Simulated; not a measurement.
**Ta12Mo3W5: random occupations of a lattice**

The task, for Ta12Mo3W5: see how the arrangement of the elements on one lattice changes energy, volume and gap.

All numbers below are computed with an electronic-structure code (DFT PBE, scalar-relativistic, plane waves, PAW).

## 1. The structure to begin with

The cell holds 20 atoms (Mo3Ta12W5): a = 7.692 Å, b = 7.692 Å, c = 7.692 Å, α = 106.60°, β = 106.60°, γ = 115.38°.

The sites of an ideal fcc lattice, at a guessed lattice constant, take 5 W, 3 Mo, 12 Ta (sublattices apart by semicolons), with a shake of 0.02 Å. Warren-Cowley parameters of the first shell (negative: unlike neighbours preferred): Mo-Ta -0.02, Mo-W +0.11, Ta-W +0.00. In a cell this small the draw can fall short of the order aimed at.

Coordinates:

```xyz
20
Lattice="-6.1672 4.1114 2.0557 6.1672 4.1114 -2.0557 -2.0557 -4.1114 -6.1672" Properties=species:S:1:pos:R:3 pbc="T T T"
Mo    2.0602    2.0320   -4.1062
Mo   -2.0634    4.0955   -2.0422
Mo   -4.1136    4.1352   -0.0337
Ta    2.0429    0.0326   -6.1349
Ta   -0.0127    2.0745   -6.1328
Ta   -2.0597   -2.0670   -4.0981
Ta    0.0248    0.0033   -4.1141
Ta   -2.0502    2.0803   -4.1005
Ta    0.0124    4.1155   -4.0795
Ta    0.0093    2.0865   -2.0577
Ta   -6.1462    4.1048    2.0390
Ta   -4.0907    2.0710   -2.0276
Ta   -0.0225    6.1647   -2.0440
Ta   -2.0607    2.0593    0.0169
Ta   -2.0236    0.0024   -6.1338
W     0.0064   -2.0452   -6.1788
W    -4.0968    0.0071   -4.0985
W    -2.0960   -0.0122   -2.0572
W     2.0802    4.1205   -2.0436
W    -2.1195    6.1850    0.0100
```

## 2. Relaxation without symmetry, coarse mesh

A cheap relaxation: coarse mesh, no symmetry, loose thresholds.

Input file input.yaml:

```yaml
crystal:
  lattice:
    - [-6.16717389, 4.11144926, 2.05572463]
    - [6.16717389, 4.11144926, -2.05572463]
    - [-2.05572463, -4.11144926, -6.16717389]
  atoms:
    - { symbol: Mo, position: [0.2464253461, 0.7468207769, 0.4990151014] }
    - { symbol: Mo, position: [0.7981501065, 0.5963649975, 0.3984004523] }
    - { symbol: Mo, position: [0.9047347164, 0.3060577259, 0.2050189621] }
    - { symbol: Ta, position: [0.1036448636, 0.7002025995, 0.7959165141] }
    - { symbol: Ta, position: [0.551841488, 0.8483141966, 0.8955956808] }
    - { symbol: Ta, position: [0.1483723937, 0.0471424532, 0.6982497154] }
    - { symbol: Ta, position: [0.1981146416, 0.4018600617, 0.5991824696] }
    - { symbol: Ta, position: [0.6519165623, 0.5521888563, 0.698140006] }
    - { symbol: Ta, position: [0.6977361986, 0.8979955331, 0.5947405595] }
    - { symbol: Ta, position: [0.3529360793, 0.4543890684, 0.2998387645] }
    - { symbol: Ta, position: [0.9979660644, 0.0018422197, 0.0014254729] }
    - { symbol: Ta, position: [0.7484668605, 0.2501218886, 0.4948835451] }
    - { symbol: Ta, position: [0.8513200067, 0.9474625908, 0.2993812612] }
    - { symbol: Ta, position: [0.4501053974, 0.1485520139, 0.0977757626] }
    - { symbol: Ta, position: [0.495545532, 0.4986100658, 0.993567234] }
    - { symbol: W, position: [0.051223891, 0.3527302318, 0.9013825693] }
    - { symbol: W, position: [0.5988073418, 0.2003087579, 0.7974013344] }
    - { symbol: W, position: [0.3025033179, 0.0966969155, 0.402175802] }
    - { symbol: W, position: [0.398120981, 0.8011054699, 0.1970364915] }
    - { symbol: W, position: [0.9578905262, 0.6480914626, 0.101638419] }
  symmetry: { detect: false }
basis:
  ecutwfc: 420
kpoints:
  mp_grid: { grid: [2, 2, 2], shift: [0.5, 0.5, 0.5] }
hamiltonian:
  xc: pbe
scf:
  occupations: { method: gaussian, width: 0.1 }
  lower_state_search: "off"
output:
  forces: true
  stress: true
  eigenvalues: true
relax:
  adjacent_minimum: "off"
  f_tol: 0.04
  max_steps: 50
  cell: { stress_tol: 0.3 }
```

Started as:

```console
> dft run input.yaml --threads 4 --pin off --max-ram 9216MiB --backend cpu --events-out ev --progress --plain --runs-dir out
```

What it wrote (excerpt; [...] marks lines left out):

```text
Warning: RAYON_NUM_THREADS=4 ignored (pool sized by the plan → 4); use --threads N
[...]
Pseudopotentials: kind: paw
Pseudopotential: Mo, paw, valence charge 14, recommended cutoff 420 eV (normal), Mo.paw
Pseudopotential: Ta, paw, valence charge 13, recommended cutoff 420 eV (normal), Ta.paw
Pseudopotential: W, paw, valence charge 14, recommended cutoff 420 eV (normal), W.paw
Functional definition: PBE
[...]
Crystal: 20 atoms, lattice volume = 347.500 Å³
Basis set: ecut = 420 eV, 6729 PW (Γ), exchange–correlation on 108×108×108 points (8 copies of the dense FFT grid, shifted against one another)
Bands: 161, of which v1, the nominal top of the filled ones, is band 134 counted from 1 (133 counted from 0)
[...]
relax step  12: F+E_penalty+E_count = -185980.53759177 eV  Δ(F+E_penalty+E_count) = -3.549e-3 eV  max|allowed force component| = 2.187e-2 eV/Å  Δτ_max = 0.0073 Å  P = +0.002 GPa  Ω = 343.062 Å³  energy of the carried Pulay correction = +1.699e-3 eV  (6 SCF iters, dr2 threshold 6.23e-7 eV, accepted)
[...]
relax step  13: F+E_penalty+E_count = -185980.57191178 eV  Δ(F+E_penalty+E_count) = -3.432e-2 eV  max|allowed force component| = 2.194e-2 eV/Å  Δτ_max = 0.0000 Å  P = +0.071 GPa  Ω = 343.062 Å³  stress off target by 2.37e-1 GPa  SCF on the basis re-selected at this cell (its energy is not [...]
SCF converged after 6 iterations
Free energy (F): -185980.571912 eV
[...]
E sigma→0 (E₀):  -185980.526366 eV
Entropy (-TS):   -0.091092 eV (-4.555 meV/atom)
Fermi energy:    19.757459 eV
[...]
```

## 3. More of the same log: elements placed on the fcc lattice with like neighbours

The log, continued:

```text
  E_local      = -12189.875857  (includes V_loc(G=0)·N_el)
  E_nonlocal   = 615.708246
  E_hartree    = 4251.358056
  E_xc         = -4506.955947
  E_vxc        = -4330.195982  (∫ρ·V_xc dr)
  E_paw        = -153178.188313  (= ΣΔE_a)
  E_vpaw       = -2415.673450  (= ΣTr[D̂ρ^β])
  E_aug_tail   = 0.001611  (compensation charges beyond the density's cutoff)
  E_ewald      = -28937.708788
  E_smearing   = -0.091092  (= −TS)
  E_closure    = 0.000000  (closes the sum)
  Σ components = -185980.571912   (vs F -185980.571912, Δ=0.00e0)
--- Forces (eV/Å), atoms counted from 1 ---
  atom   1  Mo     0.01839806     0.00877006    -0.02194194
  atom   2  Mo    -0.00636004     0.00480206    -0.00177197
  atom   3  Mo     0.00495103     0.00201947     0.00601968
  atom   4  Ta     0.00301995     0.00638654    -0.00138899
  atom   5  Ta    -0.01396782    -0.00228009     0.01593274
  atom   6  Ta    -0.00120028     0.01057283    -0.00312407
  atom   7  Ta     0.00165596    -0.00131291     0.00359014
  atom   8  Ta     0.01095080    -0.00197518    -0.01372008
  atom   9  Ta    -0.01023005    -0.00707770    -0.00380709
  atom  10  Ta    -0.00798853    -0.00648127     0.00479770
  atom  11  Ta     0.00743102    -0.00526393     0.00398544
  atom  12  Ta     0.00268697    -0.01148605    -0.01893104
  atom  13  Ta     0.00803924     0.00600264    -0.01195804
  atom  14  Ta    -0.01036553     0.00312911     0.01527654
  atom  15  Ta    -0.00378240     0.00931497     0.00014126
  atom  16  W      0.00288281    -0.00043322     0.00302037
  atom  17  W      0.00834592    -0.00637792    -0.00172568
  atom  18  W     -0.00220572    -0.00603830    -0.00277854
  atom  19  W     -0.00560058     0.00829830     0.00709275
  atom  20  W     -0.00666050    -0.01056931     0.02129103
  max |Σ_I F_I| component: 2.98e-7 eV/Å
--- Stress (GPa, compression-positive) ---
       -0.207947      -0.057623       0.032210
       -0.057623       0.201047       0.025424
        0.032210       0.025424       0.218404
  P = ⅓ Tr σ = 0.0705 GPa (0.705 kbar)
--- Band table (eV) ---
  k-point 0: bands = ["-53.7199", "-53.6376", "-53.5965", "-53.5351", "-53.5316", "-47.5737", "-47.5218", "-47.4499", "-47.4345", "-47.4019", "-47.3574", "-47.3249", "-47.2797", "-47.2592", "-47.2390", "-47.1952", "-47.1429", "-40.6986", "-40.6554", "-40.6283", "-18.1984", "-18.1829", "-18.1019", "-18.0344", "-18.0195", "-18.0089", "-17.9358", "-17.8786", "-17.8280", "-17.8181", "-17.7610", "-17.7128", "-17.6991", "-17.6407", "-17.6162", "-15.1128", "-15.0506", "-14.9640", "-14.9264", "-14.8330", "-14.8240", "-14.7978", "-14.7004", "-14.6527", "-14.3953", "-14.3500", "-14.3089", "-14.2716", "-14.2393", "-14.2296", "-14.2098", "-14.1602", "-14.1274", "-14.0820", "-14.0738", "-14.0443", "-14.0192", "-14.0023", "-13.9855", "-13.9625", "-13.9474", "-13.9129", "-13.8837", "-13.8541", "-13.8241", "-13.8105", "-13.7865", "-13.7676", "-13.7294", "-13.7162", "-13.6959", "-13.6610", "-13.5976", "-13.5766", "-13.5577", "-13.5371", "-13.5175", "-13.4715", "-13.3845", "-13.3129", "13.2037", "13.3868", "13.9758", "14.1015", "15.3304", "15.3458", "15.3823", "15.4535", "15.5444", "15.6781", "15.8598", "15.9744", "16.1772", "16.2571", "16.4033", "16.4842", "16.5222", "16.5792", "16.5925", "16.6460", "16.6890", "16.7418", "17.0482", "17.0954", "17.5108", "17.6087", "17.6785", "17.7541", "17.7791", "17.8129", "17.8716", "17.9180", "18.0459", "18.1276", "18.1588", "18.1971", "18.2584", "18.3262", "18.5270", "18.5990", "18.6210", "18.7494", "18.8209", "18.8548", "18.9188", "18.9619", "19.0053", "19.1187", "19.2249", "19.2861", "19.3781", "19.4159", "19.8204", "19.8703", "19.9103", "19.9670", "20.1052", "20.1427", "21.1116", "21.2060", "21.2930", "21.3479", "21.4362", "21.5500", "21.6279", "21.6731", "21.7666", "21.7789", "21.8293", "21.9375", "22.0139", "22.0881", "22.1811", "22.2368", "22.3901", "22.4353", "22.5102", "22.5807", "22.6644", "22.7067", "22.8418"]
  k-point 1: bands = ["-53.7199", "-53.6377", "-53.5964", "-53.5351", "-53.5317", "-47.5737", "-47.5219", "-47.4499", "-47.4346", "-47.4017", "-47.3576", "-47.3240", "-47.2798", "-47.2615", "-47.2359", "-47.1970", "-47.1424", "-40.6986", "-40.6554", "-40.6283", "-18.1991", "-18.1825", "-18.1007", "-18.0295", "-18.0213", "-18.0094", "-17.9360", "-17.8792", "-17.8299", "-17.8170", "-17.7617", "-17.7127", "-17.7015", "-17.6392", "-17.6160", "-15.1115", "-15.0524", "-14.9620", "-14.9212", "-14.8366", "-14.8144", "-14.8033", "-14.6997", "-14.6546", "-14.3907", "-14.3677", "-14.3162", "-14.2780", "-14.2347", "-14.2135", "-14.1755", "-14.1567", "-14.1438", "-14.1090", "-14.0788", "-14.0555", "-14.0230", "-13.9987", "-13.9833", "-13.9592", "-13.9544", "-13.9458", "-13.8716", "-13.8529", "-13.8214", "-13.8069", "-13.7888", "-13.7577", "-13.7290", "-13.7037", "-13.6812", "-13.6454", "-13.6119", "-13.5785", "-13.5589", "-13.5346", "-13.5257", "-13.4714", "-13.3833", "-13.3049", "12.2903", "14.2519", "14.3350", "14.7331", "14.8209", "15.0265", "15.3778", "15.4976", "15.5888", "15.7379", "15.8172", "15.9823", "16.0865", "16.3588", "16.4027", "16.4430", "16.4823", "16.5036", "16.5331", "16.6258", "16.6903", "17.2567", "17.3610", "17.4197", "17.5031", "17.5159", "17.5620", "17.6278", "17.6955", "17.7959", "17.9907", "18.0501", "18.0894", "18.1289", "18.1541", "18.2963", "18.3751", "18.4567", "18.5343", "18.5871", "18.6567", "18.7939", "18.8582", "18.9089", "18.9480", "18.9850", "19.0331", "19.1248", "19.1600", "19.2355", "19.2678", "19.3070", "19.3792", "19.3974", "19.4845", "19.6623", "19.8030", "19.9724", "20.0347", "20.3442", "21.1148", "21.3384", "21.5008", "21.5521", "21.6092", "21.7518", "21.8024", "21.8442", "21.8829", "21.9673", "22.0224", "22.0946", "22.1578", "22.4664", "22.6246", "22.7449", "22.7954", "22.9169", "23.0315", "23.1742", "23.2120"]
  k-point 2: bands = ["-53.7199", "-53.6376", "-53.5964", "-53.5350", "-53.5317", "-47.5737", "-47.5218", "-47.4501", "-47.4344", "-47.4017", "-47.3574", "-47.3243", "-47.2803", "-47.2602", "-47.2370", "-47.1969", "-47.1423", "-40.6986", "-40.6554", "-40.6283", "-18.2000", "-18.1832", "-18.1001", "-18.0338", "-18.0203", "-18.0082", "-17.9363", "-17.8791", "-17.8278", "-17.8179", "-17.7602", "-17.7131", "-17.6997", "-17.6399", "-17.6165", "-15.1148", "-15.0587", "-14.9517", "-14.9302", "-14.8295", "-14.8198", "-14.7961", "-14.6990", "-14.6524", "-14.4063", "-14.3515", "-14.3220", "-14.2909", "-14.2502", "-14.2100", "-14.1802", "-14.1488", "-14.1175", "-14.0949", "-14.0767", "-14.0580", "-14.0168", "-13.9883", "-13.9735", "-13.9525", "-13.9364", "-13.9303", "-13.8846", "-13.8626", "-13.8264", "-13.8081", "-13.7887", "-13.7779", "-13.7601", "-13.7131", "-13.6821", "-13.6404", "-13.6209", "-13.5946", "-13.5602", "-13.5323", "-13.4981", "-13.4809", "-13.3747", "-13.3054", "12.5261", "13.8256", "14.6511", "14.7192", "15.0445", "15.1368", "15.2110", "15.4818", "15.5137", "15.6727", "15.7970", "15.8521", "15.9132", "15.9518", "15.9924", "16.2290", "16.6342", "16.7713", "17.0285", "17.0985", "17.1160", "17.2111", "17.3000", "17.3437", "17.3905", "17.4494", "17.4875", "17.6649", "17.6883", "17.7221", "17.7623", "17.8015", "17.9367", "18.0868", "18.1329", "18.2177", "18.2488", "18.2911", "18.3227", "18.3835", "18.4375", "18.4975", "18.5870", "18.6563", "18.6951", "18.9299", "19.0036", "19.2201", "19.4336", "19.4917", "19.6489", "19.7205", "19.7834", "19.9109", "19.9720", "20.1376", "20.1705", "20.3726", "20.4193", "20.4782", "20.5974", "20.8262", "21.0738", "21.3336", "21.7336", "21.7849", "21.9954", "22.0814", "22.1525", "22.2604", "22.3669", "22.4145", "22.4477", "22.4944", "22.5711", "22.6607", "22.7532", "22.8461", "22.9246", "22.9808", "23.0796"]
  k-point 3: bands = ["-53.7199", "-53.6377", "-53.5964", "-53.5351", "-53.5316", "-47.5737", "-47.5219", "-47.4501", "-47.4345", "-47.4016", "-47.3575", "-47.3234", "-47.2804", "-47.2608", "-47.2383", "-47.1951", "-47.1428", "-40.6986", "-40.6554", "-40.6283", "-18.1987", "-18.1821", "-18.1029", "-18.0306", "-18.0201", "-18.0093", "-17.9355", "-17.8787", "-17.8300", "-17.8166", "-17.7627", "-17.7127", "-17.6992", "-17.6404", "-17.6161", "-15.1151", "-15.0579", "-14.9510", "-14.9234", "-14.8345", "-14.8178", "-14.8002", "-14.6940", "-14.6519", "-14.3947", "-14.3659", "-14.3257", "-14.2792", "-14.2439", "-14.2210", "-14.1782", "-14.1663", "-14.1208", "-14.1018", "-14.0762", "-14.0539", "-14.0176", "-14.0016", "-13.9733", "-13.9579", "-13.9442", "-13.9116", "-13.8833", "-13.8578", "-13.8418", "-13.8141", "-13.7964", "-13.7720", "-13.7426", "-13.7191", "-13.6825", "-13.6511", "-13.6176", "-13.5773", "-13.5421", "-13.5339", "-13.4937", "-13.4737", "-13.3780", "-13.3113", "12.2490", "14.3288", "14.4634", "14.7066", "15.0344", "15.1467", "15.2006", "15.4766", "15.5200", "15.5831", "15.7456", "15.7815", "15.7958", "16.1007", "16.2681", "16.3165", "16.7144", "16.7629", "16.9568", "17.0326", "17.1320", "17.1954", "17.2862", "17.4965", "17.5571", "17.6595", "17.7549", "17.7871", "17.8262", "17.8526", "17.8618", "17.9128", "18.0109", "18.0461", "18.0875", "18.1236", "18.1794", "18.2652", "18.3213", "18.3488", "18.3830", "18.5453", "18.6586", "18.7224", "18.7606", "18.8248", "18.9858", "19.1380", "19.1618", "19.2234", "19.2904", "19.4173", "19.4379", "19.5952", "19.6875", "19.7268", "19.8779", "19.9038", "20.4236", "20.5286", "20.6241", "21.2120", "21.3225", "21.6543", "21.7747", "21.8163", "21.9516", "22.0611", "22.1461", "22.2789", "22.3482", "22.4057", "22.5760", "22.6446", "22.6824", "22.7208", "22.8090", "22.8415", "22.8858", "22.9456", "22.9723"]
--- Relaxed structure (12 steps of the walk, 12 accepted, 1 SCFs on fresh bases) ---
  F+E_penalty+E_count = -185980.57191178 eV   max|allowed force component| = 2.194e-2 eV/Å   (the final SCF, on the basis selected at the relaxed cell)
  cell:  # Å, volume = 343.0621 Å³
    - [-4.880583067842834, 4.527216230930165, 2.255210549297456]
    - [4.886924128707693, 4.533948624445538, -2.2496521537336247]
    - [-1.701665556340906, -4.536336489576939, -6.971804731778706]
  atoms:
    - { symbol: Mo, position: [0.24451590436804102, 0.7497317085928212, 0.4934531171526364] }
    - { symbol: Mo, position: [0.8037974499877114, 0.5992357782643217, 0.3983541900708583] }
    - { symbol: Mo, position: [0.8977435429580137, 0.3019455382013808, 0.19624174036884462] }
    - { symbol: Ta, position: [0.09909928469766399, 0.6970942245583835, 0.7999677642448142] }
    - { symbol: Ta, position: [0.5469722722515499, 0.8502126396762716, 0.8917602669311747] }
    - { symbol: Ta, position: [0.15578593355773723, 0.05175526841785022, 0.7003816497188267] }
    - { symbol: Ta, position: [0.19952184434767176, 0.39682201962842883, 0.5903009326107146] }
    - { symbol: Ta, position: [0.6524714417266513, 0.5479606798978012, 0.7042598496992581] }
    - { symbol: Ta, position: [0.6936879897186314, 0.8957483453260288, 0.5920316617678987] }
    - { symbol: Ta, position: [0.34628255602438396, 0.4521015094890259, 0.29660099645418325] }
    - { symbol: Ta, position: [1.0010017046266897, 0.0060958281543274095, 0.0038084923366282775] }
    - { symbol: Ta, position: [0.7495033354311778, 0.2547972237640771, 0.5006441041336412] }
    - { symbol: Ta, position: [0.8503167590787795, 0.9473095872945303, 0.2974586379361793] }
    - { symbol: Ta, position: [0.454900153426044, 0.14719241819827622, 0.10029651947333204] }
    - { symbol: Ta, position: [0.5017915392052157, 0.5014726343356751, 1.003002362847538] }
    - { symbol: W, position: [0.04604717045907519, 0.3509747621433513, 0.8985531375820864] }
    - { symbol: W, position: [0.6049195309131952, 0.2022230312909818, 0.8010052414682118] }
    - { symbol: W, position: [0.30360239846617343, 0.09550215489771624, 0.4012635105662573] }
    - { symbol: W, position: [0.39559844949392814, 0.8015834244189024, 0.19822576857987004] }
    - { symbol: W, position: [0.9582630542616654, 0.6470991090498475, 0.10315617375704403] }
```

It took 2.5 min on 4 threads of Arm Neoverse V1, shared host; peak memory 1.3 GiB.

Relaxation path:

| step | energy from step 1 (eV/cell) | largest force component (eV/Å) | pressure (GPa) | volume (Å³) |
| --- | --- | --- | --- | --- |
| 1 | 0.0000 | 0.6967 | 6.02 | 347.50 |
| 2 | -0.2693 | 0.7303 | -9.35 | 373.31 |
| 3 | -1.5548 | 0.5172 | -5.78 | 364.61 |
| 4 | -3.4235 | 0.5769 | -0.20 | 352.80 |
| 5 | -4.6932 | 0.6258 | 3.42 | 346.32 |
| 6 | -6.2283 | 0.9153 | 4.52 | 343.01 |
| 7 | -7.4915 | 1.4412 | 3.47 | 341.78 |
| 8 | -8.0761 | 0.6877 | -2.69 | 347.56 |
| 9 | -8.3358 | 0.1784 | -0.55 | 343.79 |
| 10 | -8.3887 | 0.1543 | 0.05 | 343.42 |
| 11 | -8.4142 | 0.0543 | -0.11 | 343.19 |
| 12 | -8.4178 | 0.0219 | 0.00 | 343.06 |
| 13 | -8.4521 | 0.0219 | 0.07 | 343.06 |

Step 1 is the start. Step 13 repeats the geometry before on a plane-wave basis chosen anew for that cell, so the energy can jump there without any move; the table keeps such jumps.

| input's cell | before | after | change |
| --- | --- | --- | --- |
| a (Å) | 7.692 | 7.029 | -8.6 % |
| b (Å) | 7.692 | 7.036 | -8.5 % |
| c (Å) | 7.692 | 8.490 | +10.4 % |
| α (°) | 106.60 | 102.77 | -3.84° |
| β (°) | 106.60 | 117.93 | +11.33° |
| γ (°) | 115.38 | 99.78 | -15.60° |
| volume (Å³/atom) | 17.38 | 17.15 | -1.3 % |

Largest move: Ta7, 0.08 Å, apart from the change of the cell.

(Continued in part 2 of 3.)
